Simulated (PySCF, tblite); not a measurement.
**C₅H₁₁Se radical: geometry, infrared bands and EPR parameters**

What infrared bands and EPR parameters should C₅H₁₁Se radical (`CCC[CH]C[SeH]`) show?

The runs use tblite 0.8.0 and PySCF 2.14.0, with density-fitted response routines of our own; the level of theory stands in each step. All values are computed, except where a source is named. Atoms count from 0, in the outputs and in this text.

### Step 1. The molecule as given

17 atoms, charge 0, multiplicity 2; geometry from: force field or distance geometry start.

Bonds of the start (Å): C0–C1 1.51, C1–C2 1.53, C2–C3 1.51, C3–C4 1.51, C4–Se5 1.94, C0–H6 1.12, C0–H7 1.11, C0–H8 1.11, C1–H9 1.12, C1–H10 1.12, C2–H11 1.11, C2–H12 1.12, C3–H13 1.12, C4–H14 1.11, C4–H15 1.11, Se5–H16 1.53.

### Step 2. Optimising the geometry with GFN2-xTB

What the job is given:

```
{"job": {"kind": "relax", "xc": "GFN2-xTB", "basis": "xTB"}, "charge": 0, "multiplicity": 2}
C     -2.663500    -0.528600    -0.105100
C     -1.315800    -0.725200     0.544800
C     -0.264500     0.244400    -0.000800
C      1.077000     0.047900     0.671900
C      2.107700     1.059600     0.218000
Se     3.768000     0.815200     1.186600
H     -3.041200     0.507700     0.081100
H     -3.395500    -1.243200     0.323200
H     -2.594700    -0.697800    -1.198600
H     -0.981500    -1.776100     0.377800
H     -1.417500    -0.579900     1.649700
H     -0.165500     0.087200    -1.097900
H     -0.624500     1.291200     0.184500
H      1.454200    -0.989900     0.482400
H      2.300500     0.948800    -0.874400
H      1.736000     2.091500     0.415500
H      4.013900    -0.540800     0.517800
```

Run with:

```sh
OMP_NUM_THREADS=1 python probes_run.py task.json out
```

This one command runs all jobs of the session in turn.

**Question.** This job is followed by: GFN2-xTB harmonic vibrations, gas phase; UKS B3LYP, def2-TZVP-core on Se, pcH-1 on C H, non-relativistic, mean-field spin-orbit, GIAO. Predict these results of the whole session: strongest single infrared mode (GFN2-xTB); zero-point energy (GFN2-xTB); g(iso) (B3LYP); ⟨S²⟩; largest a(iso); potential on the surface of density 0.002 e/bohr³, 1st and 99th percentile; property runs in this session.

**Answer**, as computed:

| quantity | value |
| --- | --- |
| strongest single infrared mode (GFN2-xTB) | 2100 cm⁻¹, 353 km/mol |
| zero-point energy (GFN2-xTB) | 88.1 kcal/mol |
| g(iso) (B3LYP) | 2.21931 |
| ⟨S²⟩ | 0.755 (exact 0.75) |
| largest a(iso) | 77Se on Se5, 39.3 MHz |
| potential on the surface of density 0.002 e/bohr³, 1st and 99th percentile | -1.04 V and 0.89 V |
| property runs in this session | 1, of which 0 failed and 1 gave unsound results |

In words: Over 115 steps the energy fell by 1.045 eV; of the close pairs, C4–Se5 changed most, 1.938 to 2.948 Å. The frame itself reshapes: C4···Se5 goes from 1.94 to 2.95 Å. No mode is imaginary among the 45: a minimum at this level. The strongest single mode, at 2100 cm⁻¹, moves mainly H16. Unscaled tight-binding wavenumbers are off by several per cent, some by more. Its intensities can rank the bands wrongly. The structure rearranged or came apart on optimisation; the results belong to the end geometry, not to the formula as drawn. Most of the unpaired spin sits on Se5 (0.88 e). The isotropic g lies 217.0 ppt above the free-electron value. These values are not to be trusted: the run shows nearly degenerate orbitals, where second-order g theory doesn't apply. The hyperfine terms hold no scalar relativity, which the heavier nuclei need. Their spin-orbit part is missing too, as the state is near-degenerate. These values are for one conformer; the search (at its own cheap level) found 2 more, at 0.18, 0.80 kcal/mol, and measured spectra average over such forms.

Wall times with 17 atoms in the input: PySCF, 3.1 min, on one thread of Arm Neoverse V2. Time covers all that its run computed. The hosts were shared with other jobs, which can slow a run.
